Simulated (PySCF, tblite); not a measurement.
# C3H3F3O2: protonation, NMR shifts, electronic excitations, part 2 of 4

tblite 0.8.0 and PySCF 2.14.0. Atoms count from 0. The steps go on from the part before.

### 9 Relaxing the molecule at PBE0-D3(BJ)/def2-SVP

This step treats C3H4F3O2+, `[OH+]=COCC(F)(F)F`.

The job: settings as JSON, then the geometry in Å.

```
{"job": {"xc": "PBE0", "basis": "def2-SVP", "d3": "d3bj", "grid": 1, "kind": "geom"}, "charge": 1, "multiplicity": 1}
O      1.502461     0.035791    -1.382082
C      1.753399    -0.380702    -0.208103
O      0.869896    -0.803333     0.575328
C     -0.524603    -0.773022     0.257262
C     -1.089187     0.624303     0.640294
F     -1.159429     0.777009     1.949894
F     -0.265194     1.568716     0.162393
F     -2.282923     0.797864     0.109556
H      2.768761    -0.421489     0.206307
H     -1.009245    -1.536602     0.874693
H     -0.710262    -0.942913    -0.809125
H      2.238358     0.357096    -1.939636
```

What it wrote:

```text
step   0  E = -565.41674909  max force = 0.021011
step   1  E = -565.41863118  max force = 0.005694
step   2  E = -565.41772694  max force = 0.015508
step   3  E = -565.41840800  max force = 0.009177
step   4  E = -565.41877983  max force = 0.002178
step   5  E = -565.41884497  max force = 0.000905
step   6  E = -565.41888822  max force = 0.001405
step   7  E = -565.41897336  max force = 0.001599
step   8  E = -565.41903111  max force = 0.001484
step   9  E = -565.41904759  max force = 0.000448
step  10  E = -565.41905007  max force = 0.000194
optimisation converged
```

Wall time 71 s (1 thread of Arm Neoverse V1, shared host); peak memory 0.62 GiB.

Along the way: (the energy doesn't fall at every step)

| step | energy from step 0 (eV) | largest force component (eV/Å) |
| --- | --- | --- |
| 0 | 0.0000 | 1.0804 |
| 1 | -0.0512 | 0.2928 |
| 2 | -0.0266 | 0.7975 |
| 3 | -0.0451 | 0.4719 |
| 4 | -0.0553 | 0.1120 |
| 5 | -0.0570 | 0.0465 |
| 6 | -0.0582 | 0.0722 |
| 7 | -0.0605 | 0.0822 |
| 8 | -0.0621 | 0.0763 |
| 9 | -0.0625 | 0.0230 |
| 10 | -0.0626 | 0.0100 |

Distances of close pairs at the start and the end, largest changes first:

| bond | before (Å) | after (Å) | change (Å) |
| --- | --- | --- | --- |
| C3–C4 | 1.555 | 1.528 | -0.027 |
| O2–C3 | 1.431 | 1.454 | +0.023 |
| C4–F6 | 1.341 | 1.336 | -0.006 |
| C1–H8 | 1.097 | 1.102 | +0.004 |
| C4–F5 | 1.320 | 1.318 | -0.002 |
| O0–C1 | 1.271 | 1.268 | -0.002 |
| C4–F7 | 1.318 | 1.315 | -0.002 |
| O0–H11 | 0.978 | 0.976 | -0.002 |

The end geometry stands in the next job.

| at the end point | value |
| --- | --- |
| point group (found at 0.08 Å tolerance) | C1 |
| rotational constants (GHz, main isotopes) | 3.953, 1.391, 1.295 |

### 10 Harmonic vibrations (C3H4F3O2+, [OH+]=COCC(F)(F)F): PBE0-D3(BJ)/def2-SVP

The job: settings as JSON, then the geometry in Å.

```
{"job": {"xc": "PBE0", "basis": "def2-SVP", "d3": "d3bj", "grid": 2, "kind": "hessian"}, "charge": 1, "multiplicity": 1}
O      1.539463    -0.053067    -1.388533
C      1.781504    -0.354801    -0.180706
O      0.868786    -0.709377     0.602580
C     -0.537919    -0.720031     0.235373
C     -1.135498     0.627769     0.636957
F     -1.092577     0.793814     1.943647
F     -0.434123     1.608321     0.062317
F     -2.380343     0.668591     0.213667
H      2.798884    -0.340832     0.241750
H     -0.983366    -1.532255     0.820849
H     -0.653476    -0.888536    -0.842625
H      2.323146     0.204704    -1.909413
```

What it wrote:

```text
coarse grid: 11168 points
cycle   1  E = -565.1231174216  dE =  1.854e+00  |g| = 1.072e+00  |ddm| = 3.598e+00
cycle   2  E = -564.9247091788  dE =  1.984e-01  |g| = 1.555e+00  |ddm| = 1.735e+00
cycle   3  E = -565.3336272137  dE = -4.089e-01  |g| = 7.584e-02  |ddm| = 1.031e+00
cycle   4  E = -565.3341994826  dE = -5.723e-04  |g| = 5.226e-02  |ddm| = 8.346e-02
cycle   5  E = -565.3346585487  dE = -4.591e-04  |g| = 1.590e-02  |ddm| = 4.168e-02
cycle   6  E = -565.3347006650  dE = -4.212e-05  |g| = 4.986e-03  |ddm| = 1.268e-02
cycle   7  E = -565.3347051662  dE = -4.501e-06  |g| = 1.091e-03  |ddm| = 3.712e-03
final grid: 112344 points
cycle   8  E = -565.4189721560  dE = -2.561e-05  |g| = 1.057e-02  |ddm| = 2.418e-02
cycle   9  E = -565.4189483567  dE =  2.380e-05  |g| = 1.570e-02  |ddm| = 1.609e-02
cycle  10  E = -565.4189923871  dE = -4.403e-05  |g| = 1.276e-03  |ddm| = 9.640e-03
cycle  11  E = -565.4189927183  dE = -3.311e-07  |g| = 3.385e-04  |ddm| = 1.142e-03
cycle  12  E = -565.4189927366  dE = -1.835e-08  |g| = 1.056e-04  |ddm| = 2.762e-04
cycle  13  E = -565.4189927388  dE = -2.138e-09  |g| = 2.893e-05  |ddm| = 9.281e-05
cycle  14  E = -565.4189927389  dE = -1.494e-10  |g| = 6.840e-06  |ddm| = 2.324e-05
cycle  15  E = -565.4189927389  dE = -8.185e-12  |g| = 2.119e-06  |ddm| = 5.898e-06
converged SCF energy = -565.4189927389

mode    cm-1
  1      60.7
  2      76.4
  3     172.8
  4     243.5
  5     333.0
  6     384.9
  7     431.5
  8     542.9
  9     559.9
 10     657.1
 11     694.9
 12     735.4
 13     878.0
 14     925.0
 15     981.4
 16    1058.4
 17    1141.3
 18    1239.2
 19    1266.6
 20    1309.2
 21    1361.0
 22    1382.1
 23    1415.3
 24    1451.3
 25    1473.2
 26    1766.7
 27    3146.3
 28    3196.8
 29    3240.3
 30    3746.0
ZPE 214.556  H(298)-E 236.743  G(298)-E 130.029 kJ/mol  S 357.92 J/(mol K)
```

Run time: 4.9 min. Hardware: 1 thread of Arm Neoverse V1, shared host; peak memory 1.9 GiB.

Zero-point energy 214.56 kJ/mol (xTB gave 195.96).

### 11 Single point (C3H4F3O2+, [OH+]=COCC(F)(F)F): wB97X-D3(BJ)/def2-TZVP

Geometry: PBE0-D3(BJ)/def2-SVP.

The job, as its differences from that of step 10:

```diff
@@ -1,2 +1,2 @@
-{"job": {"xc": "PBE0", "basis": "def2-SVP", "d3": "d3bj", "grid": 2, "kind": "hessian"}, "charge": 1, "multiplicity": 1}
+{"job": {"kind": "sp", "xc": "wB97X", "basis": "def2-TZVP", "d3": "d3bj", "grid": 2}, "charge": 1, "multiplicity": 1}
 O      1.539463    -0.053067    -1.388533
```

What it wrote:

```text
coarse grid: 11168 points
cycle   1  E = -566.4609746877  dE =  2.158e+00  |g| = 1.217e+00  |ddm| = 2.684e+00
cycle   2  E = -566.4902652960  dE = -2.929e-02  |g| = 1.308e+00  |ddm| = 1.270e+00
cycle   3  E = -566.7394139131  dE = -2.491e-01  |g| = 8.379e-02  |ddm| = 5.185e-01
cycle   4  E = -566.7405640643  dE = -1.150e-03  |g| = 2.566e-02  |ddm| = 6.623e-02
cycle   5  E = -566.7407054913  dE = -1.414e-04  |g| = 6.335e-03  |ddm| = 2.828e-02
cycle   6  E = -566.7407134559  dE = -7.965e-06  |g| = 3.045e-03  |ddm| = 6.639e-03
final grid: 112344 points
cycle   7  E = -566.7457067294  dE = -9.210e-05  |g| = 7.556e-03  |ddm| = 3.245e-02
cycle   8  E = -566.7457080799  dE = -1.350e-06  |g| = 6.737e-03  |ddm| = 6.157e-03
cycle   9  E = -566.7457138203  dE = -5.740e-06  |g| = 7.281e-04  |ddm| = 2.606e-03
cycle  10  E = -566.7457139045  dE = -8.423e-08  |g| = 2.520e-04  |ddm| = 4.634e-04
cycle  11  E = -566.7457139181  dE = -1.355e-08  |g| = 8.707e-05  |ddm| = 2.067e-04
cycle  12  E = -566.7457139195  dE = -1.429e-09  |g| = 2.549e-05  |ddm| = 5.562e-05
converged SCF energy = -566.7457139195
```

It took 17 s on 1 thread of Arm Neoverse V1, shared host; peak memory 1.1 GiB.

### 12 Single point (C3H3F3O2): wB97X-D3(BJ)/def2-TZVP in water

Geometry: PBE0-D3(BJ)/def2-SVP.

The job: settings as JSON, then the geometry in Å.

```
{"job": {"kind": "sp", "xc": "wB97X", "basis": "def2-TZVP", "d3": "d3bj", "grid": 2, "solvent": "water"}, "charge": 0, "multiplicity": 1}
O      1.694505     0.035143    -1.416027
C      1.860367    -0.206417    -0.259573
O      0.903081    -0.545809     0.618840
C     -0.425862    -0.562681     0.148763
C     -1.190350     0.594471     0.753887
F     -1.233318     0.519326     2.082204
F     -0.637527     1.762053     0.428761
F     -2.443689     0.582386     0.298337
H      2.835183    -0.200595     0.267207
H     -0.899408    -1.501309     0.466987
H     -0.455237    -0.472603    -0.946211
```

What it wrote:

```text
final grid: 106968 points
cycle   1  E = -566.4556338700  dE = -9.514e-04  |g| = 2.970e-02  |ddm| = 1.225e-01
cycle   2  E = -566.4556502240  dE = -1.635e-05  |g| = 3.377e-02  |ddm| = 4.146e-02
cycle   3  E = -566.4558353179  dE = -1.851e-04  |g| = 4.021e-03  |ddm| = 1.616e-02
cycle   4  E = -566.4558415304  dE = -6.213e-06  |g| = 2.299e-03  |ddm| = 9.752e-03
cycle   5  E = -566.4558427204  dE = -1.190e-06  |g| = 5.303e-04  |ddm| = 2.930e-03
cycle   6  E = -566.4558428030  dE = -8.266e-08  |g| = 1.044e-04  |ddm| = 8.924e-04
cycle   7  E = -566.4558428102  dE = -7.212e-09  |g| = 4.440e-05  |ddm| = 3.136e-04
converged SCF energy = -566.4558428102
```

Run time: 14 s. Hardware: 1 thread of Arm Neoverse V1, shared host; peak memory 1.3 GiB.

### 13 Single point (C₃H₄F₃O₂+, [OH+]=COCC(F)(F)F): wB97X-D3(BJ)/def2-TZVP in water

Geometry: PBE0-D3(BJ)/def2-SVP.

The job: settings as JSON, then the geometry in Å.

```
{"job": {"kind": "sp", "xc": "wB97X", "basis": "def2-TZVP", "d3": "d3bj", "grid": 2, "solvent": "water"}, "charge": 1, "multiplicity": 1}
O      1.539463    -0.053067    -1.388533
C      1.781504    -0.354801    -0.180706
O      0.868786    -0.709377     0.602580
C     -0.537919    -0.720031     0.235373
C     -1.135498     0.627769     0.636957
F     -1.092577     0.793814     1.943647
F     -0.434123     1.608321     0.062317
F     -2.380343     0.668591     0.213667
H      2.798884    -0.340832     0.241750
H     -0.983366    -1.532255     0.820849
H     -0.653476    -0.888536    -0.842625
H      2.323146     0.204704    -1.909413
```

What it wrote:

```text
final grid: 112344 points
cycle   1  E = -566.8551279287  dE = -2.725e-03  |g| = 3.011e-02  |ddm| = 2.069e-01
cycle   2  E = -566.8553334310  dE = -2.055e-04  |g| = 2.421e-02  |ddm| = 4.853e-02
cycle   3  E = -566.8554254327  dE = -9.200e-05  |g| = 5.908e-03  |ddm| = 1.244e-02
cycle   4  E = -566.8554383267  dE = -1.289e-05  |g| = 1.769e-03  |ddm| = 9.657e-03
cycle   5  E = -566.8554393279  dE = -1.001e-06  |g| = 1.010e-03  |ddm| = 2.496e-03
cycle   6  E = -566.8554395230  dE = -1.951e-07  |g| = 1.779e-04  |ddm| = 6.786e-04
cycle   7  E = -566.8554395429  dE = -1.986e-08  |g| = 9.877e-05  |ddm| = 3.648e-04
cycle   8  E = -566.8554395461  dE = -3.252e-09  |g| = 1.873e-05  |ddm| = 1.253e-04
converged SCF energy = -566.8554395461
```

Run time: 16 s. Hardware: 1 thread of Arm Neoverse V1, shared host; peak memory 1.4 GiB.

### 14 Relaxing the molecule with GFN2-xTB

This step treats C3H4F3O2+, `O=C[OH+]CC(F)(F)F`.

The job: settings as JSON, then the geometry in Å.

```
{"job": {"kind": "relax", "xc": "GFN2-xTB", "basis": "xTB"}, "charge": 1, "multiplicity": 1}
O      1.710700     0.029000    -1.421300
C      1.849600    -0.197800    -0.282600
O      0.920500    -0.553400     0.622000
C     -0.428400    -0.548100     0.128200
C     -1.193600     0.590600     0.765200
F     -1.244300     0.517600     2.073400
F     -0.637100     1.767900     0.417800
F     -2.432200     0.591400     0.303400
H      2.844200    -0.207400     0.266000
H     -0.908800    -1.504000     0.472300
H     -0.462200    -0.476600    -0.953100
H      1.077500    -1.524500     0.662000
```

What it wrote:

```text
step      E/eV     max force
  0    -822.40615    5.037
  1    -822.79119    1.685
  2    -822.89748    1.956
  3    -822.98503    2.257
  4    -823.03084    0.497
  5    -823.05725    0.734
  6    -823.10557    0.945
  7    -823.12095    0.537
  8    -823.13229    0.207
  9    -823.13703    0.276
 10    -823.14185    0.265
 11    -823.14530    0.166
 12    -823.14936    0.165
 13    -823.15489    0.272
 14    -823.16114    0.312
 15    -823.16598    0.202
 16    -823.16919    0.152
 17    -823.17206    0.131
 18    -823.17602    0.213
 19    -823.18055    0.209
 20    -823.18318    0.136
 21    -823.18394    0.236
 22    -823.18530    0.081
 23    -823.18626    0.078
 24    -823.18724    0.087
 25    -823.18761    0.052
 26    -823.18781    0.038
 27    -823.18795    0.033
 28    -823.18814    0.048
 29    -823.18837    0.050
 30    -823.18862    0.048
 31    -823.18893    0.051
 32    -823.18933    0.066
 33    -823.18981    0.090
 34    -823.19030    0.086
 35    -823.19071    0.063
 36    -823.19107    0.065
 37    -823.19141    0.048
 38    -823.19170    0.041
 39    -823.19192    0.043
 40    -823.19209    0.040
 41    -823.19224    0.037
 42    -823.19238    0.046
 43    -823.19251    0.040
 44    -823.19266    0.083
 45    -823.19287    0.060
 46    -823.19334    0.073
 47    -823.19394    0.145
 48    -823.19502    0.269
 49    -823.19468    0.367
 50    -823.17780    1.238
 51    -823.19786    0.155
 52    -823.19958    0.139
 53    -823.19410    1.101
 54    -823.20465    0.223
 55    -823.20997    0.197
 56    -823.17984    0.890
 57    -823.21185    0.279
 58    -823.19538    1.517
 59    -823.22306    0.312
 60    -823.23053    0.339
 61    -823.22690    1.483
 62    -823.25661    0.208
 63    -823.26646    0.209
 64    -823.27411    0.536
 65    -823.27955    0.115
 66    -823.28071    0.085
 67    -823.28247    0.079
 68    -823.28351    0.110
 69    -823.28515    0.118
 70    -823.28592    0.074
 71    -823.28645    0.068
 72    -823.28680    0.061
 73    -823.28723    0.059
 74    -823.28765    0.070
 75    -823.28798    0.053
 76    -823.28819    0.032
 77    -823.28831    0.026
 78    -823.28837    0.023
 79    -823.28842    0.018
 80    -823.28846    0.019
 81    -823.28851    0.024
 82    -823.28856    0.031
 83    -823.28862    0.026
 84    -823.28865    0.015
 85    -823.28869    0.014
 86    -823.28873    0.022
 87    -823.28882    0.032
 88    -823.28898    0.043
 89    -823.28932    0.054
 90    -823.28982    0.072
 91    -823.29036    0.062
 92    -823.29088    0.053
 93    -823.29117    0.055
 94    -823.29141    0.068
 95    -823.29169    0.077
 96    -823.29205    0.058
 97    -823.29235    0.028
 98    -823.29241    0.017
 99    -823.29244    0.015
100    -823.29247    0.014
101    -823.29252    0.014
102    -823.29254    0.014
103    -823.29256    0.012
104    -823.29258    0.009
```

Along the way: (not every step is listed)

| step | energy from step 0 (eV) | largest force (eV/Å) |
| --- | --- | --- |
| 0 | 0.0000 | 5.0368 |
| 1 | -0.3850 | 1.6853 |
| 2 | -0.4913 | 1.9562 |
| 3 | -0.5789 | 2.2567 |
| 4 | -0.6247 | 0.4974 |
| 5 | -0.6511 | 0.7340 |
| 6 | -0.6994 | 0.9454 |
| 7 | -0.7148 | 0.5367 |
| 8 | -0.7261 | 0.2065 |
| 17 | -0.7659 | 0.1305 |
| 26 | -0.7817 | 0.0377 |
| 35 | -0.7846 | 0.0626 |
| 44 | -0.7865 | 0.0833 |
| 53 | -0.7880 | 1.1013 |
| 62 | -0.8505 | 0.2084 |
| 71 | -0.8803 | 0.0682 |
| 80 | -0.8823 | 0.0188 |
| 89 | -0.8832 | 0.0545 |
| 98 | -0.8863 | 0.0171 |
| 99 | -0.8863 | 0.0153 |
| 100 | -0.8863 | 0.0142 |
| 101 | -0.8864 | 0.0140 |
| 102 | -0.8864 | 0.0136 |
| 103 | -0.8864 | 0.0118 |
| 104 | -0.8864 | 0.0093 |

Distances of close pairs at the start and the end, largest changes first:

| bond | before (Å) | after (Å) | change (Å) |
| --- | --- | --- | --- |
| C1–O2 | 1.345 | 1.559 | +0.215 |
| C1–H8 | 1.136 | 1.090 | -0.046 |
| C4–F5 | 1.311 | 1.346 | +0.035 |
| C3–C4 | 1.513 | 1.547 | +0.034 |
| C3–H9 | 1.124 | 1.096 | -0.028 |
| O0–C1 | 1.169 | 1.146 | -0.024 |
| C4–F6 | 1.348 | 1.330 | -0.017 |
| C3–H10 | 1.084 | 1.097 | +0.013 |

The end geometry stands in the next job.

### 15 Infrared spectrum with GFN2-xTB

The job: settings as JSON, then the geometry in Å.

```
{"job": {"kind": "ir", "xc": "GFN2-xTB", "basis": "xTB"}, "charge": 1, "multiplicity": 1}
O      1.698791     0.350831    -1.334648
C      1.957723    -0.157061    -0.340819
O      0.818276    -0.917549     0.404278
C     -0.536406    -0.683088    -0.038574
C     -1.126887     0.525977     0.724415
F     -0.824111     0.368513     2.026692
F     -0.547889     1.657091     0.330677
F     -2.425934     0.613865     0.581535
H      2.852796    -0.318341     0.259053
H     -1.131916    -1.579982     0.166655
H     -0.522296    -0.480589    -1.116318
H      0.883966    -0.894878     1.390327
```

What it wrote:

```text
mode    cm-1     km/mol
  1      34.4      4.35
  2      56.1      6.28
  3     140.4     33.95
  4     200.3      4.32
  5     230.4      5.82
  6     341.8      1.82
  7     373.0     38.01
  8     450.1    238.67
  9     463.2     64.66
 10     494.3     35.90
 11     567.5     39.16
 12     627.3    149.82
 13     662.5     97.29
 14     813.9     25.61
 15     891.4     16.00
 16     904.0      3.90
 17     964.8     38.02
 18    1056.6    173.48
 19    1110.2    173.20
 20    1127.5    201.09
 21    1155.0     74.94
 22    1179.4     61.87
 23    1204.0    257.13
 24    1286.3     37.02
 25    1372.7     44.38
 26    1977.5    317.41
 27    2975.0     16.40
 28    2977.1     37.88
 29    2977.8     15.69
 30    3119.5    197.65
ZPE 189.812  H(298)-E 214.711  G(298)-E 102.761 kJ/mol  S 375.48 J/(mol K)
```

Which atoms move in the most intense modes:

| cm⁻¹ | km/mol | atoms |
| --- | --- | --- |
| 450 | 238.7 | O2 42 %, C1 24 %, H11 11 % |
| 627 | 149.8 | O2 18 %, F7 18 %, H11 16 %, C1 14 % |
| 1057 | 173.5 | C4 30 %, H10 19 %, H11 18 %, H9 13 % |
| 1110 | 173.2 | C4 45 %, H10 24 %, H11 10 % |
| 1128 | 201.1 | C4 51 %, H11 20 %, F6 11 % |
| 1204 | 257.1 | H11 26 %, H9 25 %, C4 19 %, H10 10 % |
| 1978 | 317.4 | C1 49 %, O0 45 % |
| 3120 | 197.7 | H11 94 % |

### 16 Relaxing the molecule at PBE0-D3(BJ)/def2-SVP

This step treats C₃H₄F₃O₂+, `O=C[OH+]CC(F)(F)F`.

The job, as its differences from that of step 15:

```diff
@@ -1,2 +1,2 @@
-{"job": {"kind": "ir", "xc": "GFN2-xTB", "basis": "xTB"}, "charge": 1, "multiplicity": 1}
+{"job": {"xc": "PBE0", "basis": "def2-SVP", "d3": "d3bj", "grid": 1, "kind": "geom"}, "charge": 1, "multiplicity": 1}
 O      1.698791     0.350831    -1.334648
```

What it wrote:

```text
step   0  E = -565.38024853  max force = 0.023099
step   1  E = -565.38168028  max force = 0.005292
step   2  E = -565.38221321  max force = 0.006412
step   3  E = -565.38219559  max force = 0.008692
step   4  E = -565.38249314  max force = 0.003070
step   5  E = -565.38256252  max force = 0.001978
step   6  E = -565.38262459  max force = 0.001429
step   7  E = -565.38264488  max force = 0.001174
step   8  E = -565.38264920  max force = 0.000545
step   9  E = -565.38265263  max force = 0.000235
optimisation converged
```

Run time: 65 s. Hardware: 1 thread of Arm Neoverse V1, shared host; peak memory 0.58 GiB.

Along the way:

| step | energy from step 0 (eV) | largest force component (eV/Å) |
| --- | --- | --- |
| 0 | 0.0000 | 1.1878 |
| 1 | -0.0390 | 0.2721 |
| 2 | -0.0535 | 0.3297 |
| 3 | -0.0530 | 0.4470 |
| 4 | -0.0611 | 0.1579 |
| 5 | -0.0630 | 0.1017 |
| 6 | -0.0647 | 0.0735 |
| 7 | -0.0652 | 0.0604 |
| 8 | -0.0653 | 0.0280 |
| 9 | -0.0654 | 0.0121 |

Distances of close pairs at the start and the end, largest changes first:

| bond | before (Å) | after (Å) | change (Å) |
| --- | --- | --- | --- |
| C3–C4 | 1.547 | 1.523 | -0.024 |
| C1–O2 | 1.559 | 1.536 | -0.023 |
| O2–C3 | 1.444 | 1.465 | +0.021 |
| C1–H8 | 1.090 | 1.104 | +0.014 |
| C4–F5 | 1.346 | 1.340 | -0.006 |
| O0–C1 | 1.146 | 1.152 | +0.006 |
| O2–H11 | 0.988 | 0.983 | -0.006 |
| C4–F6 | 1.330 | 1.325 | -0.005 |

The next job starts from the end point, and lists it.

| at the end point | value |
| --- | --- |
| point group (found at 0.08 Å tolerance) | C1 |
| rotational constants (GHz, main isotopes) | 3.976, 1.291, 1.214 |

### 17 Harmonic vibrations (C3H4F3O2+, O=C[OH+]CC(F)(F)F): PBE0-D3(BJ)/def2-SVP

The job: settings as JSON, then the geometry in Å.

```
{"job": {"xc": "PBE0", "basis": "def2-SVP", "d3": "d3bj", "grid": 2, "kind": "hessian"}, "charge": 1, "multiplicity": 1}
O      1.713457    -0.048676    -1.532246
C      1.919086    -0.483166    -0.485451
O      0.705266    -0.907134     0.355549
C     -0.655640    -0.506212    -0.009475
C     -1.013097     0.701941     0.845705
F     -0.775013     0.385137     2.125581
F     -0.241042     1.731832     0.531201
F     -2.274720     1.006312     0.683497
H      2.816916    -0.724731     0.109151
H     -1.308756    -1.364994     0.190882
H     -0.631336    -0.267806    -1.080399
H      0.837349    -1.038641     1.320217
```

What it wrote:

```text
coarse grid: 11168 points
cycle   1  E = -565.0256766106  dE =  1.773e+00  |g| = 1.171e+00  |ddm| = 3.589e+00
cycle   2  E = -564.2976838729  dE =  7.280e-01  |g| = 2.310e+00  |ddm| = 2.417e+00
cycle   3  E = -565.2647604012  dE = -9.671e-01  |g| = 3.984e-01  |ddm| = 1.722e+00
cycle   4  E = -565.2918799730  dE = -2.712e-02  |g| = 1.007e-01  |ddm| = 3.073e-01
cycle   5  E = -565.2936689040  dE = -1.789e-03  |g| = 1.480e-02  |ddm| = 6.812e-02
cycle   6  E = -565.2937027681  dE = -3.386e-05  |g| = 6.186e-03  |ddm| = 1.327e-02
cycle   7  E = -565.2937094065  dE = -6.638e-06  |g| = 1.809e-03  |ddm| = 4.503e-03
final grid: 112344 points
cycle   8  E = -565.3826774253  dE = -1.936e-05  |g| = 1.418e-02  |ddm| = 2.391e-02
cycle   9  E = -565.3826031926  dE =  7.423e-05  |g| = 2.456e-02  |ddm| = 2.384e-02
cycle  10  E = -565.3827129551  dE = -1.098e-04  |g| = 3.397e-03  |ddm| = 1.604e-02
cycle  11  E = -565.3827151059  dE = -2.151e-06  |g| = 2.921e-04  |ddm| = 2.216e-03
cycle  12  E = -565.3827151207  dE = -1.471e-08  |g| = 1.172e-04  |ddm| = 3.214e-04
cycle  13  E = -565.3827151235  dE = -2.884e-09  |g| = 3.255e-05  |ddm| = 1.128e-04
cycle  14  E = -565.3827151237  dE = -1.708e-10  |g| = 1.042e-05  |ddm| = 2.767e-05
cycle  15  E = -565.3827151237  dE = -1.523e-11  |g| = 2.202e-06  |ddm| = 8.438e-06
converged SCF energy = -565.3827151237

mode    cm-1
  1      52.0
  2      66.2
  3     146.1
  4     214.2
  5     250.4
  6     376.4
  7     405.9
  8     447.8
  9     539.4
 10     561.7
 11     578.7
 12     682.5
 13     719.0
 14     878.7
 15     925.1
 16     960.9
 17     973.7
 18    1197.0
 19    1273.0
 20    1291.5
 21    1311.2
 22    1333.0
 23    1393.8
 24    1443.2
 25    1456.4
 26    2058.9
 27    3146.1
 28    3191.6
 29    3234.4
 30    3636.6
ZPE 207.825  H(298)-E 231.546  G(298)-E 121.821 kJ/mol  S 368.02 J/(mol K)
```

It took 4.9 min on 1 thread of Arm Neoverse V1, shared host; peak memory 1.9 GiB.

Zero-point energy 207.82 kJ/mol (xTB gave 189.81).

(Continued in part 3 of 4.)
